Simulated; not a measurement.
# SiF2 (SMILES F[Si]F) at HF/STO-3G

What is the electronic atomisation energy of SiF2 at HF/STO-3G? 

The results are computed with an electronic-structure code.

32 further runs of the same task are left out: 32 set aside as unsound or not needed.

## Step 1: The system as given

The species is SiF2 (3 atoms), meant as a singlet with charge 0. As SMILES, `F[Si]F`. Geometry: relaxed at PBE0-D4/def2-TZVP.

Bond lengths: F1–Si2 1.602 Å, Si2–F3 1.602 Å. Angles: F1–Si2–F3 100.6°.

## Step 2: A single-point energy at HF/STO-3G

File run.yaml:

```yaml
crystal:
  periodic: [false, false, false]
  atoms:
    - {symbol: F, position_ang: [0.166300, 1.246800, 0.229400]}
    - {symbol: Si, position_ang: [-0.594900, -0.046400, -0.330100]}
    - {symbol: F, position_ang: [0.428600, -1.200400, 0.100700]}
basis:
  gaussian:
    orbitals: STO-3G
hamiltonian:
  xc: hf
accuracy: high
output: {orbitals: {seedname: orbitals}}
```

Command:

```bash
$ dft run run.yaml --threads 1 --pin off --max-ram 3480MiB --events-out events.jsonl --progress --plain --runs-dir runs
```

The log of the run:

```text
Warning: RAYON_NUM_THREADS=1 ignored (pool sized by the plan → 1); use --threads N
Functional definition: HF
  name "HF"
  exchange = exact_x
  correlation = 0
337 factors; integrals over basis functions are off by at most 2.4e-8 eV
mean field evaluation 1: about -13104.9077 eV, gradient 2.2e1 eV
mean field evaluation 2: about -13104.9660 eV, gradient 2.2e1 eV
mean field evaluation 4: about -13107.2783 eV, gradient 1.0e0 eV
mean field evaluation 8: about -13107.2865 eV, gradient 2.6e-2 eV
mean field -13107.28653165 eV, -481.6838956002 hartree, gradient 4.8e-8 eV, S^2 0.000000; 0 other end points of the search recorded, 0 dependent functions left out
reference -13107.28653165 eV, -481.6838956002 hartree; 16, 16 occupied and 3, 3 virtual orbitals, 337 factors
Total energy: -13107.28653165 eV, -481.6838956002 hartree
```

Wall time 0.1 s (1 thread of Arm Neoverse V1, shared host).

## Step 3: The F atom at the same level

File in.yaml:

```yaml
crystal:
  periodic: [false, false, false]
  atoms:
    - {symbol: F, position_ang: [0.000000, 0.000000, 0.000000]}
basis:
  gaussian: {orbitals: STO-3G}
magnetization: {spin_polarized: true, initial_magnetization: 1}
hamiltonian: {xc: hf}
accuracy: high
```

Run the same way, it converges to -97.98651 Eh (log not shown).

## Step 4: The Si atom

File run.yaml:

```yaml
crystal:
  periodic: [false, false, false]
  atoms:
    - {symbol: Si, position_ang: [0.000000, 0.000000, 0.000000]}
basis:
  gaussian: {orbitals: STO-3G}
magnetization: {spin_polarized: true, initial_magnetization: 2}
hamiltonian: {xc: hf}
accuracy: high
```

Run the same way, it converges to -285.46622 Eh (log not shown).

## Step 5: Results

Level: HF/STO-3G.

```
                     quantity          value
       molecule: total energy  -481.68390 Eh
        molecule: HOMO energy       -6.85 eV
        molecule: LUMO energy        6.81 eV
      molecule: HOMO–LUMO gap       13.65 eV
         F atom: total energy   -97.98651 Eh
                 F atom: ⟨S²⟩          0.750
        Si atom: total energy  -285.46622 Eh
                Si atom: ⟨S²⟩          2.000
electronic atomisation energy       6.658 eV
```

In words: Taking the molecule apart into free atoms costs 6.66 eV (642 kJ/mol), before zero-point energy and without spin-orbit coupling. Hartree–Fock lacks the correlation of the bonding pairs, which as a rule makes this value much too low; in minimal bases other errors can mask that. In a minimal basis such a difference can be off by several eV, whatever the method.
